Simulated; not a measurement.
# SiGeO4: one candidate of a structure search

Where does this trial cell of SiGeO4 go when cell and atoms are let free?

Computed with an electronic-structure code (DFT PBE, scalar-relativistic, plane waves, PAW, unless a step's input says otherwise).

## (1) The structure to begin with

It takes space group I222 (No. 23, orthorhombic). The conventional cell has a = 4.180 Å, b = 4.570 Å, c = 7.404 Å, α = 90.00°, β = 90.00°, γ = 90.00°. Si (site symmetry 222) has 4 O at 1.65 Å and 2 Ge at 2.29 Å as nearest neighbours. Around Ge (site symmetry 222) lie 4 O at 1.65 Å and 2 Si at 2.29 Å. O (site symmetry 1) is surrounded by 1 Si at 1.65 Å and 1 Ge at 1.65 Å.

As a file:

```cif
data_structure
_symmetry_space_group_name_H-M 'P 1'
_symmetry_Int_Tables_number 1
_cell_length_a 4.8267
_cell_length_b 4.8267
_cell_length_c 4.8267
_cell_angle_alpha 128.677
_cell_angle_beta 123.486
_cell_angle_gamma 79.825
_cell_volume 70.73
loop_
_atom_site_label
_atom_site_type_symbol
_atom_site_fract_x
_atom_site_fract_y
_atom_site_fract_z
_atom_site_occupancy
Si1 Si 0.50000 0.00000 0.50000 1
Ge1 Ge 0.00000 0.00000 0.00000 1
O1 O 0.64000 0.09900 0.95900 1
O2 O 0.14000 0.68100 0.04100 1
O3 O 0.36000 0.31900 0.45900 1
O4 O 0.86000 0.90100 0.54100 1
```

The start is an ordering of an alloy on its end members' structure types: elements ordered on the sites of the SiO2 type, Si/Ge on Si (I222, No. 23).

## (2) The guess as it stands, on a coarse mesh

File input.yaml:

```yaml
crystal:
  lattice:
    - [-2.09023469, 2.28508711, 3.70219535]
    - [2.09023469, -2.28508711, 3.70219535]
    - [2.09023469, 2.28508711, -3.70219535]
  atoms:
    - { symbol: Si, position: [0.5, 0.0, 0.5] }
    - { symbol: Ge, position: [0.0, 0.0, 0.0] }
    - { symbol: O, position: [0.63999999, 0.09899998, 0.95899998] }
    - { symbol: O, position: [0.13999999, 0.68100001, 0.04100002] }
    - { symbol: O, position: [0.36000001, 0.31899999, 0.45899998] }
    - { symbol: O, position: [0.86000001, 0.90100002, 0.54100002] }
basis:
  ecutwfc: 420
kpoints:
  mp_grid: { grid: [6, 6, 6] }
hamiltonian:
  xc: pbe
scf:
  occupations: { method: gaussian, width: 0.1 }
  lower_state_search: "off"
output:
  forces: true
  stress: true
  eigenvalues: true
```

The run is started by

```
dft run input.yaml --threads 1 --pin off --max-ram 2560MiB --backend cpu --events-out ev --progress --plain --runs-dir out
```

What it wrote, cut to the lines that bear on the results:

```text
Warning: RAYON_NUM_THREADS=1 ignored (pool sized by the plan → 1); use --threads N
[...]
Pseudopotentials: kind: paw
Pseudopotential: Si, paw, valence charge 4, recommended cutoff 420 eV (normal), Si.paw
Pseudopotential: Ge, paw, valence charge 14, recommended cutoff 420 eV (normal), Ge.paw
Pseudopotential: O, paw, valence charge 6, recommended cutoff 420 eV (normal), O.paw
Functional definition: PBE
[...]
Crystal: 6 atoms, lattice volume = 70.732 Å³
Basis set: ecut = 420 eV, 1369 PW (Γ), exchange–correlation on 72×72×72 points (8 copies of the dense FFT grid, shifted against one another)
Bands: 27, of which v1, the nominal top of the filled ones, is band 21 counted from 1 (20 counted from 0)
Symmetry: 4 space group operations
[...]
SCF converged after 6 iterations
Free energy (F): -7199.788466 eV
[...]
E sigma→0 (E₀):  -7199.788466 eV
Fermi energy:    6.752317 eV
[...]
--- Forces (eV/Å), atoms counted from 1 ---
  atom   1  Si     0.00000000     0.00000000     0.00000000
  atom   2  Ge     0.00000000     0.00000000     0.00000000
  atom   3  O      2.33140086    -3.51495348    -2.33920359
  atom   4  O     -2.33140086     3.51495348    -2.33920359
  atom   5  O      2.33140086     3.51495348     2.33920359
  atom   6  O     -2.33140086    -3.51495348     2.33920359
[...]
--- Stress (GPa, compression-positive) ---
       24.020765       0.000000       0.000000
        0.000000      61.997345       0.000000
        0.000000       0.000000      20.496428
  P = ⅓ Tr σ = 35.5048 GPa (355.048 kbar)
--- Band table (eV; the first three rows and the last of 46) ---
[... band rows left out ...]
[...]
```

Wall time 14 s (1 thread of Intel Xeon at 2.50GHz (Skylake/Cascade Lake), shared host); peak memory 0.38 GiB.

The probe gives pressure 35.5 GPa, largest force 4.82 eV/Å, gap on this mesh 4.91 eV. A cheap, loose relaxation comes first.

## (3) Coarse relaxation

Edit input.yaml of step 2 so:

```diff
@@ -25 +25,6 @@
   eigenvalues: true
+relax:
+  adjacent_minimum: "off"
+  f_tol: 0.04
+  max_steps: 70
+  cell: { stress_tol: 0.4 }
```

The run is started by

```
dft run input.yaml --threads 1 --pin off --max-ram 2560MiB --backend cpu --events-out ev --progress --plain --runs-dir out
```

What it wrote:

```text
Warning: RAYON_NUM_THREADS=1 ignored (pool sized by the plan → 1); use --threads N
Engine: dft, x86_64-unknown-linux-gnu
[... 5 set-up lines as earlier in the session ...]
  parameter kappa = 0.804
  parameter beta = 0.06672455060314922
  exchange = pbe_x(kappa = kappa, mu = beta*pi^2/3)
  correlation = pbe_c(beta = beta)
Crystal: 6 atoms, lattice volume = 70.732 Å³
Basis set: ecut = 420 eV, 1369 PW (Γ), exchange–correlation on 72×72×72 points (8 copies of the dense FFT grid, shifted against one another)
Bands: 27, of which v1, the nominal top of the filled ones, is band 21 counted from 1 (20 counted from 0)
[... 1 set-up line as earlier in the session ...]
Space group: I222 (ITA 23), of the structure as read, at distance tolerance 4.1e-5 Å
k-points: 46 of 216 (time reversal used)
Non-local potential: Si, projectors of the file, l = 0: 2, l = 1: 2, l = 2: 2
Non-local potential: Ge, projectors of the file, l = 0: 2, l = 1: 2, l = 2: 3, l = 3: 1
Non-local potential: O, projectors of the file, l = 0: 2, l = 1: 2, l = 2: 1
PAW form: soft (Blöchl's): semilocal exchange-correlation on the pseudo side does not see the compensation charge
PAW one-centre angular grid: Si, 110 points (default); XC on 64 Gauss nodes
PAW one-centre angular grid: Ge, 590 points (default); XC on 64 Gauss nodes
PAW one-centre angular grid: O, 110 points (default); XC on 64 Gauss nodes
Initial density: superposition of atomic densities (neutral atoms: chi_scale 0, normalization atom), corrected by the library's trained network
Initial wavefunctions: pseudopotential atomic-orbital guess
Functional: x = pbe(κ = 0.804, μ = 0.2195149727645171), c = pbe(β = 0.06672455060314922)
SCF iter   1: F=—  HF=-7199.788186 eV  |F-HF|=—  |Δ(HF+E_count)|=         —  Δρ=4.60e-3  dr2=7.38e-3  ethr=1.77e-3  ⟨swp⟩=6.3  Hψ=6565  notcnv=0
preconditioner: auto → none  [insulator: Δε(μ)=4.898 eV  Ē_g=20.174 eV  σ=0.100 eV  W_gap=1.00  n_scr=14 (ndim 8)  ℏωp=28.6 eV  f_vac=0.077  D(μ)=0.00/eV (n_scr^D=0)  ε∞_Penn≈3.0]
SCF iter   2: F=—  HF=-7199.788146 eV  |F-HF|=—  |Δ(HF+E_count)|=   3.97e-5  Δρ=2.03e-3  dr2=1.07e-3  ethr=1.76e-5  ⟨swp⟩=2.5  Hψ=2620  notcnv=0
SCF iter   3: F=—  HF=-7199.788469 eV  |F-HF|=—  |Δ(HF+E_count)|=   3.23e-4  Δρ=7.73e-4  dr2=2.84e-4  ethr=2.56e-6  ⟨swp⟩=2.0  Hψ=1907  notcnv=0
SCF iter   4: F=—  HF=-7199.788463 eV  |F-HF|=—  |Δ(HF+E_count)|=   5.80e-6  Δρ=1.48e-4  dr2=7.12e-6  ethr=6.76e-7  ⟨swp⟩=2.0  Hψ=1829  notcnv=0
SCF iter   5: F=—  HF=-7199.788465 eV  |F-HF|=—  |Δ(HF+E_count)|=   2.13e-6  Δρ=4.74e-5  dr2=6.50e-7  ethr=1.70e-8  ⟨swp⟩=2.0  Hψ=1881  notcnv=0
SCF iter   6: F=-7199.788466 eV  HF=-7199.788466 eV  |F-HF|=1.58e-8  |Δ(HF+E_count)|=   1.42e-6  Δρ=8.57e-6  dr2=4.86e-8  ethr=2.38e-10  ⟨swp⟩=9.4  Hψ=6163  notcnv=0
SCF 1 converged in 6 iterations: F = -7199.788466 eV  dr2 = 4.86e-8
relax step   1: F+E_penalty+E_count = -7199.78846625 eV  Δ(F+E_penalty+E_count) = +0.000e0 eV  max|allowed force component| = 3.515e0 eV/Å  Δτ_max = 0.0000 Å  P = +35.505 GPa  Ω = 70.732 Å³  (6 SCF iters, dr2 threshold 1.00e-7 eV, accepted)
[... from here on, the SCF cycles and remarks between the steps are left out ...]
relax step   2: F+E_penalty+E_count = -7201.09687960 eV  Δ(F+E_penalty+E_count) = -1.308e0 eV  max|allowed force component| = 1.588e0 eV/Å  Δτ_max = 0.0553 Å  P = +14.729 GPa  Ω = 79.068 Å³  energy of the carried Pulay correction = -3.294e-2 eV  (7 SCF iters, dr2 threshold 6.00e-7 eV, accepted)
relax step   3: F+E_penalty+E_count = -7201.52356226 eV  Δ(F+E_penalty+E_count) = -4.267e-1 eV  max|allowed force component| = 2.393e-1 eV/Å  Δτ_max = 0.0566 Å  P = +3.789 GPa  Ω = 78.505 Å³  energy of the carried Pulay correction = -3.082e-2 eV  (7 SCF iters, dr2 threshold 6.00e-7 eV, accepted)
relax step   4: F+E_penalty+E_count = -7201.50902213 eV  Δ(F+E_penalty+E_count) = +1.454e-2 eV  max|allowed force component| = 4.811e-1 eV/Å  Δτ_max = 0.0159 Å  P = -1.076 GPa  Ω = 80.718 Å³  energy of the carried Pulay correction = -3.902e-2 eV  (6 SCF iters, dr2 threshold 6.00e-7 eV, rejected (line search))
relax step   5: F+E_penalty+E_count = -7201.54083225 eV  Δ(F+E_penalty+E_count) = -1.727e-2 eV  max|allowed force component| = 4.957e-2 eV/Å  Δτ_max = 0.0040 Å  P = +1.395 GPa  Ω = 79.748 Å³  energy of the carried Pulay correction = -3.546e-2 eV  (7 SCF iters, accepted)
relax step   6: F+E_penalty+E_count = -7201.54687760 eV  Δ(F+E_penalty+E_count) = -6.045e-3 eV  max|allowed force component| = 5.186e-2 eV/Å  Δτ_max = 0.0214 Å  P = +0.249 GPa  Ω = 82.296 Å³  energy of the carried Pulay correction = -4.473e-2 eV  (6 SCF iters, dr2 threshold 6.00e-7 eV, accepted)
relax step   7: F+E_penalty+E_count = -7201.54751949 eV  Δ(F+E_penalty+E_count) = -6.419e-4 eV  max|allowed force component| = 4.534e-3 eV/Å  Δτ_max = 0.0059 Å  P = -0.068 GPa  Ω = 82.363 Å³  energy of the carried Pulay correction = -4.497e-2 eV  (5 SCF iters, dr2 threshold 6.00e-7 eV, accepted)
relax step   8: F+E_penalty+E_count = -7201.66225600 eV  Δ(F+E_penalty+E_count) = -1.147e-1 eV  max|allowed force component| = 6.322e-3 eV/Å  Δτ_max = 0.0000 Å  P = +1.927 GPa  Ω = 82.363 Å³  stress off target by 2.59e0 GPa  SCF on the basis re-selected at this cell (its energy is not comparable with the rows above)  (7 SCF iters)
relax step   9: F+E_penalty+E_count = -7201.68684710 eV  Δ(F+E_penalty+E_count) = -2.459e-2 eV  max|allowed force component| = 4.617e-2 eV/Å  Δτ_max = 0.0322 Å  P = +1.198 GPa  Ω = 85.395 Å³  energy of the carried Pulay correction = -1.354e-2 eV  (6 SCF iters, dr2 threshold 6.00e-7 eV, accepted)
relax step  10: F+E_penalty+E_count = -7201.68201586 eV  Δ(F+E_penalty+E_count) = +4.831e-3 eV  max|allowed force component| = 5.608e-2 eV/Å  Δτ_max = 0.0329 Å  P = +0.251 GPa  Ω = 88.513 Å³  energy of the carried Pulay correction = -3.167e-2 eV  (6 SCF iters, dr2 threshold 6.00e-7 eV, accepted)
relax step  11: F+E_penalty+E_count = -7201.68324667 eV  Δ(F+E_penalty+E_count) = -1.231e-3 eV  max|allowed force component| = 8.899e-3 eV/Å  Δτ_max = 0.0052 Å  P = +0.044 GPa  Ω = 88.403 Å³  energy of the carried Pulay correction = -3.093e-2 eV  (5 SCF iters, dr2 threshold 1.97e-7 eV, accepted)
relax step  12: F+E_penalty+E_count = -7201.73178400 eV  Δ(F+E_penalty+E_count) = -4.854e-2 eV  max|allowed force component| = 9.782e-3 eV/Å  Δτ_max = 0.0000 Å  P = +0.381 GPa  Ω = 88.403 Å³  stress off target by 1.26e0 GPa  SCF on the basis re-selected at this cell (its energy is not comparable with the rows above)  (6 SCF iters)
relax step  13: F+E_penalty+E_count = -7201.74685719 eV  Δ(F+E_penalty+E_count) = -1.507e-2 eV  max|allowed force component| = 4.204e-2 eV/Å  Δτ_max = 0.0294 Å  P = +0.131 GPa  Ω = 89.006 Å³  energy of the carried Pulay correction = -2.284e-3 eV  (5 SCF iters, dr2 threshold 6.00e-7 eV, accepted)
relax step  14: F+E_penalty+E_count = -7201.74679778 eV  Δ(F+E_penalty+E_count) = +5.941e-5 eV  max|allowed force component| = 1.894e-1 eV/Å  Δτ_max = 0.0389 Å  P = +0.374 GPa  Ω = 89.582 Å³  energy of the carried Pulay correction = -4.755e-3 eV  (6 SCF iters, dr2 threshold 6.00e-7 eV, accepted)
relax step  15: F+E_penalty+E_count = -7201.75253183 eV  Δ(F+E_penalty+E_count) = -5.734e-3 eV  max|allowed force component| = 1.943e-2 eV/Å  Δτ_max = 0.0126 Å  P = -0.021 GPa  Ω = 89.297 Å³  energy of the carried Pulay correction = -3.515e-3 eV  (5 SCF iters, dr2 threshold 6.00e-7 eV, accepted)
relax step  16: F+E_penalty+E_count = -7201.77315090 eV  Δ(F+E_penalty+E_count) = -2.062e-2 eV  max|allowed force component| = 1.952e-2 eV/Å  Δτ_max = 0.0000 Å  P = +0.237 GPa  Ω = 89.297 Å³  stress off target by 9.36e-1 GPa  SCF on the basis re-selected at this cell (its energy is not comparable with the rows above)  (6 SCF iters)
relax step  17: F+E_penalty+E_count = -7201.79214981 eV  Δ(F+E_penalty+E_count) = -1.900e-2 eV  max|allowed force component| = 1.093e-1 eV/Å  Δτ_max = 0.0438 Å  P = +0.518 GPa  Ω = 88.897 Å³  energy of the carried Pulay correction = +1.449e-3 eV  (6 SCF iters, dr2 threshold 6.00e-7 eV, accepted)
relax step  18: F+E_penalty+E_count = -7201.79619330 eV  Δ(F+E_penalty+E_count) = -4.043e-3 eV  max|allowed force component| = 3.543e-2 eV/Å  Δτ_max = 0.0406 Å  P = +0.318 GPa  Ω = 88.349 Å³  energy of the carried Pulay correction = +2.982e-3 eV  (6 SCF iters, dr2 threshold 6.00e-7 eV, accepted)
relax step  19: F+E_penalty+E_count = -7201.79722028 eV  Δ(F+E_penalty+E_count) = -1.027e-3 eV  max|allowed force component| = 6.300e-3 eV/Å  Δτ_max = 0.0060 Å  P = +0.071 GPa  Ω = 88.591 Å³  energy of the carried Pulay correction = +2.375e-3 eV  (4 SCF iters, dr2 threshold 6.00e-7 eV, accepted)
relax step  20: F+E_penalty+E_count = -7201.81114117 eV  Δ(F+E_penalty+E_count) = -1.392e-2 eV  max|allowed force component| = 6.302e-3 eV/Å  Δτ_max = 0.0000 Å  P = +0.303 GPa  Ω = 88.591 Å³  stress off target by 8.34e-1 GPa  SCF on the basis re-selected at this cell (its energy is not comparable with the rows above)  (6 SCF iters)
relax step  21: F+E_penalty+E_count = -7201.82286174 eV  Δ(F+E_penalty+E_count) = -1.172e-2 eV  max|allowed force component| = 1.321e-1 eV/Å  Δτ_max = 0.0509 Å  P = +0.977 GPa  Ω = 88.038 Å³  energy of the carried Pulay correction = +1.916e-3 eV  (6 SCF iters, dr2 threshold 6.00e-7 eV, accepted)
relax step  22: F+E_penalty+E_count = -7201.82346543 eV  Δ(F+E_penalty+E_count) = -6.037e-4 eV  max|allowed force component| = 4.769e-3 eV/Å  Δτ_max = 0.0058 Å  P = +0.084 GPa  Ω = 88.583 Å³  energy of the carried Pulay correction = -3.134e-5 eV  (5 SCF iters, dr2 threshold 6.00e-7 eV, accepted)
relax step  23: F+E_penalty+E_count = -7201.83120639 eV  Δ(F+E_penalty+E_count) = -7.741e-3 eV  max|allowed force component| = 5.799e-3 eV/Å  Δτ_max = 0.0000 Å  P = +0.202 GPa  Ω = 88.583 Å³  stress off target by 5.94e-1 GPa  SCF on the basis re-selected at this cell (its energy is not comparable with the rows above)  (6 SCF iters)
relax step  24: F+E_penalty+E_count = -7201.83457053 eV  Δ(F+E_penalty+E_count) = -3.364e-3 eV  max|allowed force component| = 3.908e-2 eV/Å  Δτ_max = 0.0341 Å  P = +0.218 GPa  Ω = 89.061 Å³  energy of the carried Pulay correction = -1.811e-3 eV  (5 SCF iters, dr2 threshold 6.00e-7 eV, accepted)
relax step  25: F+E_penalty+E_count = -7201.83930371 eV  Δ(F+E_penalty+E_count) = -4.733e-3 eV  max|allowed force component| = 3.992e-2 eV/Å  Δτ_max = 0.0000 Å  P = +0.297 GPa  Ω = 89.061 Å³  stress off target by 5.83e-1 GPa  SCF on the basis re-selected at this cell (its energy is not comparable with the rows above)  (6 SCF iters)
relax step  26: F+E_penalty+E_count = -7201.83969729 eV  Δ(F+E_penalty+E_count) = -3.936e-4 eV  max|allowed force component| = 6.918e-3 eV/Å  Δτ_max = 0.0157 Å  P = +0.057 GPa  Ω = 89.519 Å³  energy of the carried Pulay correction = -1.714e-3 eV  (5 SCF iters, dr2 threshold 6.00e-7 eV, accepted)
relax step  27: F+E_penalty+E_count = -7201.84202249 eV  Δ(F+E_penalty+E_count) = -2.325e-3 eV  max|allowed force component| = 6.837e-3 eV/Å  Δτ_max = 0.0000 Å  P = +0.074 GPa  Ω = 89.519 Å³  stress off target by 2.47e-1 GPa  SCF on the basis re-selected at this cell (its energy is not comparable with the rows above)  (5 SCF iters)
basis re-selected at this cell: Δ(F+E_penalty+E_count) = -2.325e-3 eV, ΔP = +0.016 GPa vs the last step (what re-selecting the basis moved, of the pressure what is left beyond the Pulay correction that the steps carried, after the strain that the cell walked since its last selection, with what the two solves' SCF thresholds leave and, on support functions, any second-order correction that the steps lacked; it is no measure of the basis error at this ecutwfc). This SCF's stress stands 2.47e-1 GPa from its target on what of the cell is left free (relax.cell.stress_tol is 4.00e-1 GPa) and its largest allowed force component is 6.84e-3 eV/Å (relax.f_tol is 4.00e-2 eV/Å): within both
SCF converged after 5 iterations
Free energy (F): -7201.842022 eV
Harris-Foulkes:  -7201.842022 eV  (|F-HF|=2.77e-9)
Internal energy: -7201.842022 eV  (E = F + TS)
E sigma→0 (E₀):  -7201.842022 eV
Fermi energy:    3.647360 eV
--- Per-component energies (eV) ---
  E_band       = -360.017111
  E_kinetic    = 858.843804
  E_local      = -5132.146698  (includes V_loc(G=0)·N_el)
  E_nonlocal   = 640.122388
  E_hartree    = 2114.185278
  E_xc         = -425.580108
  E_vxc        = -487.703146  (∫ρ·V_xc dr)
  E_paw        = -3170.695322  (= ΣΔE_a)
  E_vpaw       = -467.514420  (= ΣTr[D̂ρ^β])
  E_aug_tail   = 0.009782  (compensation charges beyond the density's cutoff)
  E_ewald      = -2086.581148
  E_smearing   = -0.000000  (= −TS)
  E_closure    = -0.000000  (closes the sum)
  Σ components = -7201.842022   (vs F -7201.842022, Δ=0.00e0)
--- Forces (eV/Å), atoms counted from 1 ---
  atom   1  Si     0.00000000     0.00000000     0.00000000
  atom   2  Ge     0.00000000     0.00000000     0.00000000
  atom   3  O     -0.00117371     0.00683652    -0.00005573
  atom   4  O      0.00117371    -0.00683652    -0.00005573
  atom   5  O     -0.00117371    -0.00683652     0.00005573
  atom   6  O      0.00117371     0.00683652     0.00005573
  max |Σ_I F_I| component: 8.67e-19 eV/Å
--- Stress (GPa, compression-positive) ---
        0.247050       0.000000       0.000000
        0.000000       0.014036       0.000000
        0.000000       0.000000      -0.039362
  P = ⅓ Tr σ = 0.0739 GPa (0.739 kbar)
--- Band table (eV; the first three rows and the last of 46) ---
  k-point 0: bands = ["-21.6687", "-21.6666", "-21.6117", "-21.5979", "-21.4998", "-17.1932", "-15.7100", "-14.5352", "-14.5022", "-5.1620", "-2.7544", "-2.6307", "-1.9329", "-1.9229", "-0.6290", "-0.6208", "-0.2469", "1.1776", "1.4537", "1.5562", "1.5706", "5.3328", "10.3977", "10.5607", "10.6437", "13.0434", "13.2612"]
[... 3 lines left out ...]
--- Relaxed structure (20 steps of the walk, 19 accepted, 7 SCFs on fresh bases) ---
  F+E_penalty+E_count = -7201.84202249 eV   max|allowed force component| = 6.837e-3 eV/Å   (the final SCF, on the basis selected at the relaxed cell)
  cell:  # Å, volume = 89.5189 Å³
    - [-2.9351529265709986, 2.4768048374797256, 3.07845071140008]
    - [2.9351529265709986, -2.4768048374797256, 3.07845071140008]
    - [2.9351529265709986, 2.4768048374797256, -3.07845071140008]
  atoms:
    - { symbol: Si, position: [0.5, -1.9523590194225426e-20, 0.5] }
    - { symbol: Ge, position: [2.700999752379738e-19, -1.9523590194225426e-20, 2.896235654321992e-19] }
    - { symbol: O, position: [0.5910590815914458, 0.008399969702974214, 0.8792698069113124] }
    - { symbol: O, position: [0.12913016279166203, 0.7117892746801335, 0.12073019308868779] }
    - { symbol: O, position: [0.4089409184085543, 0.2882107253198666, 0.4173408881115285] }
    - { symbol: O, position: [0.8708698372083385, 0.9916000302970265, 0.5826591118884716] }
```

Run time: 8.6 min. Hardware: 1 thread of Intel Xeon at 2.50GHz (Skylake/Cascade Lake), shared host; peak memory 0.42 GiB.

Step by step:

```
step  E - E(step 1) (eV/cell)  largest force component (eV/Å)  pressure (GPa)  volume (Å³)
   1                   0.0000                          3.5150           35.50        70.73
   2                  -1.3084                          1.5882           14.73        79.07
   3                  -1.7351                          0.2393            3.79        78.50
   4                  -1.7206                          0.4811           -1.08        80.72
   5                  -1.7524                          0.0496            1.40        79.75
   6                  -1.7584                          0.0519            0.25        82.30
   7                  -1.7591                          0.0045           -0.07        82.36
   8                  -1.8738                          0.0063            1.93        82.36
   9                  -1.8984                          0.0462            1.20        85.39
  10                  -1.8935                          0.0561            0.25        88.51
  11                  -1.8948                          0.0089            0.04        88.40
  12                  -1.9433                          0.0098            0.38        88.40
  13                  -1.9584                          0.0420            0.13        89.01
  14                  -1.9583                          0.1894            0.37        89.58
  15                  -1.9641                          0.0194           -0.02        89.30
  16                  -1.9847                          0.0195            0.24        89.30
  17                  -2.0037                          0.1093            0.52        88.90
  18                  -2.0077                          0.0354            0.32        88.35
  19                  -2.0088                          0.0063            0.07        88.59
  20                  -2.0227                          0.0063            0.30        88.59
  21                  -2.0344                          0.1321            0.98        88.04
  22                  -2.0350                          0.0048            0.08        88.58
  23                  -2.0427                          0.0058            0.20        88.58
  24                  -2.0461                          0.0391            0.22        89.06
  25                  -2.0508                          0.0399            0.30        89.06
  26                  -2.0512                          0.0069            0.06        89.52
  27                  -2.0536                          0.0068            0.07        89.52
```

Step 1 is the start. Steps 8, 12, 16, 20, 23, 25, 27 each repeat the geometry before them on a plane-wave basis chosen anew, so the energy can jump there without any move. Step 4 was tried and not accepted. The walk judges its steps with a correction for the finite basis (Pulay term) that this column leaves out, so accepted steps can climb here and lower ones be refused.

Lengths and angles in the start's conventional setting:

|  | before | after | change |
| --- | --- | --- | --- |
| a (Å) | 4.180 | 5.870 | +40.4 % |
| b (Å) | 4.570 | 4.954 | +8.4 % |
| c (Å) | 7.404 | 6.157 | -16.8 % |
| volume (Å³/atom) | 11.79 | 14.92 | +26.6 % |
| shortest distance (Å) | 1.653 | 1.676 | +1.4 % |
| space group (0.01 Å) | I222 | I222 | same |

The end holds layers, chains or molecules that no bond joins, and this functional has no dispersion term, so the space between them comes out too large.

Forces and stress were held to the start's 4 operations: a distortion of lower symmetry was not tested.

(Part 1 of 3 ends here.)
